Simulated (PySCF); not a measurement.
# C6H6O4: magnetic properties

What do calculations give for the magnetic properties of C6H6O4 (`CC1=C(C(=O)O)COC1=O`)?

Programs: PySCF 2.14.0, with routines of our own; each step states its level. All values are computed. Atoms count from 0.

## 1. The system as given

16 atoms, charge 0, multiplicity 1; geometry from: GFN2-xTB.

## 2. Magnetic properties: GIAO wB97X-D/pcSseg-1

Job settings and geometry (Å):

```
{"job": {"kind": "mag", "xc": "wB97X-D", "basis": "pcSseg-1", "isotopologues": 0}, "charge": 0, "multiplicity": 1}
C     -1.253646     1.224440    -0.933231
C     -0.746562     0.114025    -0.102557
C      0.495571    -0.277063     0.231547
C      1.811080     0.277113    -0.115720
O      2.853424    -0.175793     0.286891
O      1.748452     1.338011    -0.928864
C      0.407597    -1.494173     1.105455
O     -0.971300    -1.758263     1.230659
C     -1.692347    -0.844998     0.548133
O     -2.888630    -0.837888     0.501375
H     -0.584222     2.078973    -0.899273
H     -1.331481     0.895613    -1.970023
H     -2.251796     1.497542    -0.596456
H      2.644852     1.654177    -1.126635
H      0.841078    -1.323258     2.096883
H      0.910331    -2.359513     0.660405
```

Level: GIAO wB97X-D/pcSseg-1 magnetisability, rotational g tensor and spin-rotation constants, non-relativistic, gas phase.

Command:

```sh
$ OMP_NUM_THREADS=1 python excited_run.py task.json out
```

This one command runs all jobs of the session in turn.

The program printed:

```text
coarse grid: 14584 points
cycle   1  E = -532.4789468114  dE =  2.485e+00  |g| = 1.366e+00  |ddm| = 3.959e+00
cycle   2  E = -532.1337932859  dE =  3.452e-01  |g| = 2.006e+00  |ddm| = 2.943e+00
cycle   3  E = -532.8275775066  dE = -6.938e-01  |g| = 2.198e-01  |ddm| = 1.937e+00
cycle   4  E = -532.8347298032  dE = -7.152e-03  |g| = 1.015e-01  |ddm| = 2.095e-01
cycle   5  E = -532.8364275979  dE = -1.698e-03  |g| = 1.787e-02  |ddm| = 7.400e-02
cycle   6  E = -532.8365027405  dE = -7.514e-05  |g| = 6.849e-03  |ddm| = 2.728e-02
cycle   7  E = -532.8365149242  dE = -1.218e-05  |g| = 2.042e-03  |ddm| = 8.412e-03
cycle   8  E = -532.8365161572  dE = -1.233e-06  |g| = 1.017e-03  |ddm| = 3.649e-03
final grid: 144312 points
cycle   9  E = -532.9371499158  dE = -1.894e-04  |g| = 4.185e-03  |ddm| = 5.677e-02
cycle  10  E = -532.9371538374  dE = -3.922e-06  |g| = 2.526e-03  |ddm| = 9.838e-03
cycle  11  E = -532.9371551553  dE = -1.318e-06  |g| = 7.984e-04  |ddm| = 2.692e-03
cycle  12  E = -532.9371553111  dE = -1.558e-07  |g| = 3.130e-04  |ddm| = 1.345e-03
cycle  13  E = -532.9371553349  dE = -2.383e-08  |g| = 8.602e-05  |ddm| = 3.359e-04
cycle  14  E = -532.9371553373  dE = -2.323e-09  |g| = 4.504e-05  |ddm| = 1.723e-04
cycle  15  E = -532.9371553378  dE = -5.325e-10  |g| = 1.653e-05  |ddm| = 5.367e-05
converged SCF energy = -532.9371553378

Magnetisability tensor (1e-30 J/T^2)
     -994.16       30.07       -2.71
       30.07    -1192.95     -219.55
       -2.71     -219.55    -1336.78
isotropic -1174.63   principal values   -1496.37  -1046.55   -980.97
isotropic susceptibility -70.738 1e-6 cm^3/mol

Inertial axes            a          b          c
rot. const./GHz      2.5362     1.0378     0.7433
chi total           -59.112    -62.988    -90.113
chi diamagnetic    -589.516  -1177.475  -1643.147
chi paramagnetic    530.403   1114.486   1553.035
quadrupole/D A      -14.411      7.751      6.660
g nuclear            0.5871     0.5205     0.5356
g electronic        -0.6320    -0.5434    -0.5423
g total             -0.0449    -0.0228    -0.0066

Spin-rotation constants (kHz, H = +C I.J)
atom  isotope        aa         bb         cc
 10     1H       -0.059     -0.074     -0.060
 11     1H       -0.293     -0.084      0.001
 12     1H       -0.059     -0.073     -0.067
 13     1H        0.194     -0.103     -0.103
 14     1H       -0.261     -0.038     -0.003
 15     1H       -0.259     -0.040     -0.003
  0    13C*       0.382      0.140      0.087
  1    13C*       1.186      0.436      0.111
  2    13C*       1.171      0.407      0.130
  3    13C*       1.125      0.425      0.186
  4    17O*      -1.365     -0.610     -0.072
  5    17O*      -0.790     -0.167     -0.137
  6    13C*       0.445      0.265      0.174
  7    17O*      -1.009     -0.144     -0.094
  8    13C*       0.863      0.517      0.231
  9    17O*      -1.448     -0.568     -0.046
* in the singly substituted isotopologue
```

Run time: 44 s. Hardware: 1 thread of Arm Neoverse V2, shared host; peak memory 1 GiB.

From this job:

```
              quantity                      value
       magnetisability           -1175·10⁻³⁰ J/T²
  molar susceptibility         -70.7·10⁻⁶ cm³/mol
rotational g (a, b, c)  -0.0449, -0.0228, -0.0066
```

## 3. Magnetic properties: common gauge origin LDA/6-31G

Settings changed since step 2:

```diff
@@ -1,2 +1,2 @@
-{"job": {"kind": "mag", "xc": "wB97X-D", "basis": "pcSseg-1", "isotopologues": 0}, "charge": 0, "multiplicity": 1}
+{"job": {"kind": "mag", "xc": "LDA", "basis": "6-31G", "scf": {"conv": 1e-07}, "gauge": [0, 0, 0]}, "charge": 0, "multiplicity": 1}
 C     -1.253646     1.224440    -0.933231
```

Level: common gauge origin LDA/6-31G magnetisability, rotational g tensor and spin-rotation constants, non-relativistic, gas phase.

The program printed:

```text
final grid: 144312 points
cycle   1  E = -528.3586618778  dE =  2.109e+00  |g| = 1.379e+00  |ddm| = 4.571e+00
cycle   2  E = -524.7792474865  dE =  3.579e+00  |g| = 3.853e+00  |ddm| = 6.205e+00
cycle   3  E = -528.4150776876  dE = -3.636e+00  |g| = 1.170e+00  |ddm| = 5.402e+00
cycle   4  E = -528.7425897133  dE = -3.275e-01  |g| = 2.028e-01  |ddm| = 1.445e+00
cycle   5  E = -528.7294676110  dE =  1.312e-02  |g| = 3.123e-01  |ddm| = 6.220e-01
cycle   6  E = -528.7515630720  dE = -2.210e-02  |g| = 6.070e-02  |ddm| = 3.873e-01
cycle   7  E = -528.7522136110  dE = -6.505e-04  |g| = 3.258e-02  |ddm| = 7.986e-02
cycle   8  E = -528.7524100763  dE = -1.965e-04  |g| = 9.821e-03  |ddm| = 3.518e-02
cycle   9  E = -528.7524307428  dE = -2.067e-05  |g| = 2.841e-03  |ddm| = 1.385e-02
cycle  10  E = -528.7524318322  dE = -1.089e-06  |g| = 1.714e-03  |ddm| = 5.151e-03
cycle  11  E = -528.7524324014  dE = -5.692e-07  |g| = 7.661e-04  |ddm| = 2.846e-03
cycle  12  E = -528.7524325306  dE = -1.292e-07  |g| = 3.490e-04  |ddm| = 1.183e-03
cycle  13  E = -528.7524325613  dE = -3.070e-08  |g| = 4.212e-05  |ddm| = 4.421e-04
converged SCF energy = -528.7524325613

Magnetisability tensor (1e-30 J/T^2)
    -6701.17     2664.55    -1501.96
     2664.55   -14112.03    -1837.87
    -1501.96    -1837.87   -15496.42
isotropic -12103.21   principal values  -16778.36 -14090.72  -5440.54
isotropic susceptibility -728.872 1e-6 cm^3/mol

Inertial axes            a          b          c
rot. const./GHz      2.5362     1.0378     0.7433
chi total          -328.121   -848.080  -1010.416
chi diamagnetic    -588.884  -1175.693  -1641.738
chi paramagnetic    260.763    327.614    631.323
quadrupole/D A      -13.320      6.890      6.430
g nuclear            0.5871     0.5205     0.5356
g electronic        -0.3107    -0.1597    -0.2205
g total              0.2764     0.3608     0.3152

Spin-rotation constants (kHz, H = +C I.J)
atom  isotope        aa         bb         cc
 10     1H        0.560     -0.600     -0.227
 11     1H        0.276     -0.395     -0.058
 12     1H        0.459     -0.195      0.004
 13     1H       -0.034      1.375      0.711
 14     1H        0.396     -0.555     -0.145
 15     1H        0.398     -0.552     -0.148
  0    13C*       0.259     -0.025     -0.022
  1    13C*       0.694      0.145     -0.146
  2    13C*       0.732      0.076     -0.150
  3    13C*       0.691      0.188     -0.095
  4    17O*      -1.415     -0.640     -0.126
  5    17O*      -0.822     -0.194     -0.097
  6    13C*       0.273     -0.006      0.001
  7    17O*      -1.044     -0.122     -0.111
  8    13C*       0.445      0.303     -0.014
  9    17O*      -1.334     -0.726     -0.115
* in the singly substituted isotopologue
```

It took 11 s on 1 thread of Arm Neoverse V2, shared host; peak memory 0.42 GiB.

It converged, yet the result is unsound: a common gauge origin replaces GIAOs, so the magnetic properties depend on where the origin lies.

## 4. Magnetic properties: GIAO B97-D/6-31G

Job settings and geometry (Å):

```
{"job": {"kind": "mag", "xc": "B97-D", "basis": "6-31G", "grid": 0, "scf": {"max_cycle": 81}}, "charge": 0, "multiplicity": 1}
C     -1.629740     1.591772    -1.213200
C     -0.970531     0.148233    -0.133324
C      0.644242    -0.360182     0.301011
C      2.354404     0.360247    -0.150436
O      3.709451    -0.228531     0.372958
O      2.272988     1.739414    -1.207523
C      0.529876    -1.942425     1.437092
O     -1.262690    -2.285742     1.599857
C     -2.200051    -1.098497     0.712573
O     -3.755219    -1.089254     0.651788
H     -0.759489     2.702665    -1.169055
H     -1.730925     1.164297    -2.561030
H     -2.927335     1.946805    -0.775393
H      3.438308     2.150430    -1.464626
H      1.093401    -1.720235     2.725948
H      1.183430    -3.067367     0.858527
```

With the program's defaults for keys left out, this is: GIAO B97-D/6-31G magnetisability, rotational g tensor and spin-rotation constants, non-relativistic, gas phase.

The program printed:

```text
final grid: 14584 points
cycle   1  E = -530.8848266957  dE = -8.439e-03  |g| = 1.993e+00  |ddm| = 3.476e+00
cycle   2  E = -505.1700840727  dE =  2.571e+01  |g| = 7.431e+00  |ddm| = 7.956e+00
cycle   3  E = -530.3428812031  dE = -2.517e+01  |g| = 1.805e+00  |ddm| = 7.617e+00
cycle   4  E = -526.5957853105  dE =  3.747e+00  |g| = 3.414e+00  |ddm| = 4.664e+00
cycle   5  E = -531.0381753851  dE = -4.442e+00  |g| = 1.836e+00  |ddm| = 4.014e+00
cycle   6  E = -531.7588368452  dE = -7.207e-01  |g| = 8.342e-01  |ddm| = 1.989e+00
cycle   7  E = -531.7965615397  dE = -3.772e-02  |g| = 6.479e-01  |ddm| = 9.967e-01
cycle   8  E = -531.8758078999  dE = -7.925e-02  |g| = 4.943e-01  |ddm| = 9.185e-01
cycle   9  E = -531.8981103230  dE = -2.230e-02  |g| = 3.844e-01  |ddm| = 3.867e-01
cycle  10  E = -531.8976337723  dE =  4.766e-04  |g| = 3.657e-01  |ddm| = 4.105e-01
cycle  11  E = -531.8897821233  dE =  7.852e-03  |g| = 4.184e-01  |ddm| = 4.838e-01
cycle  12  E = -531.9162883679  dE = -2.651e-02  |g| = 2.516e-01  |ddm| = 4.636e-01
cycle  13  E = -531.9321842551  dE = -1.590e-02  |g| = 1.186e-01  |ddm| = 2.801e-01
cycle  14  E = -531.9362052598  dE = -4.021e-03  |g| = 2.808e-02  |ddm| = 1.134e-01
cycle  15  E = -531.9364199392  dE = -2.147e-04  |g| = 9.955e-03  |ddm| = 3.655e-02
cycle  16  E = -531.9363904658  dE =  2.947e-05  |g| = 1.375e-02  |ddm| = 1.971e-02
cycle  17  E = -531.9364524310  dE = -6.197e-05  |g| = 3.123e-03  |ddm| = 1.551e-02
cycle  18  E = -531.9364514964  dE =  9.346e-07  |g| = 3.516e-03  |ddm| = 3.971e-03
cycle  19  E = -531.9364482344  dE =  3.262e-06  |g| = 5.244e-03  |ddm| = 5.548e-03
cycle  20  E = -531.9364536053  dE = -5.371e-06  |g| = 2.201e-03  |ddm| = 4.639e-03
cycle  21  E = -531.9364531322  dE =  4.731e-07  |g| = 2.326e-03  |ddm| = 2.854e-03
cycle  22  E = -531.9364543889  dE = -1.257e-06  |g| = 1.341e-03  |ddm| = 2.529e-03
cycle  23  E = -531.9364538849  dE =  5.040e-07  |g| = 1.789e-03  |ddm| = 2.155e-03
cycle  24  E = -531.9364548450  dE = -9.600e-07  |g| = 1.878e-04  |ddm| = 1.566e-03
cycle  25  E = -531.9364548523  dE = -7.334e-09  |g| = 9.622e-05  |ddm| = 2.230e-04
cycle  26  E = -531.9364548471  dE =  5.169e-09  |g| = 1.618e-04  |ddm| = 2.433e-04
cycle  27  E = -531.9364548551  dE = -7.968e-09  |g| = 3.015e-05  |ddm| = 1.951e-04
cycle  28  E = -531.9364548553  dE = -2.083e-10  |g| = 2.303e-05  |ddm| = 4.032e-05
converged SCF energy = -531.9364548553

Magnetisability tensor (1e-30 J/T^2)
     -521.93       81.90      -36.46
       81.90     -864.10     -199.20
      -36.46     -199.20     -995.06
isotropic -793.70   principal values   -1139.84   -753.05   -488.19
isotropic susceptibility -47.797 1e-6 cm^3/mol

Inertial axes            a          b          c
rot. const./GHz      1.5007     0.6141     0.4398
chi total           -29.400    -45.350    -68.642
chi diamagnetic    -927.496  -1922.839  -2701.465
chi paramagnetic    898.095   1877.489   2632.823
quadrupole/D A      -21.538     18.791      2.748
g nuclear            0.5871     0.5205     0.5356
g electronic        -0.6332    -0.5416    -0.5440
g total             -0.0461    -0.0211    -0.0083

Spin-rotation constants (kHz, H = +C I.J)
atom  isotope        aa         bb         cc
 10     1H        0.007     -0.023     -0.019
 11     1H       -0.096     -0.025      0.009
 12     1H        0.007     -0.022     -0.020
 13     1H        0.179     -0.042     -0.038
 14     1H       -0.077     -0.009      0.006
 15     1H       -0.076     -0.009      0.006
  0    13C*       0.495      0.147      0.130
  1    13C*       0.975      0.360      0.137
  2    13C*       1.034      0.361      0.155
  3    13C*       0.931      0.318      0.196
  4    17O*      -1.609     -0.578     -0.331
  5    17O*      -1.547     -0.217     -0.223
  6    13C*       0.503      0.259      0.185
  7    17O*      -1.678     -0.387     -0.241
  8    13C*       0.719      0.431      0.204
  9    17O*      -1.445     -0.642     -0.284
* in the singly substituted isotopologue
```

It took 20 s on 1 thread of Arm Neoverse V2, shared host; peak memory 0.53 GiB.

It converged, yet the result is unsound: all coordinates were scaled by 1.3; grid level 0 is too coarse.

## 5. Results

| quantity | value |
| --- | --- |
| magnetisability (step 2, GIAO wB97X-D/pcSseg-1) | -1175·10⁻³⁰ J/T² |
| molar susceptibility (step 2, GIAO wB97X-D/pcSseg-1) | -70.7·10⁻⁶ cm³/mol |
| rotational g (a, b, c) (step 2, GIAO wB97X-D/pcSseg-1) | -0.0449, -0.0228, -0.0066 |
| runs | 0 failed, 2 ended on unsound input |

In words: The values above hold for this geometry and these levels alone. Vibrational averaging and real surroundings are missing from these values.
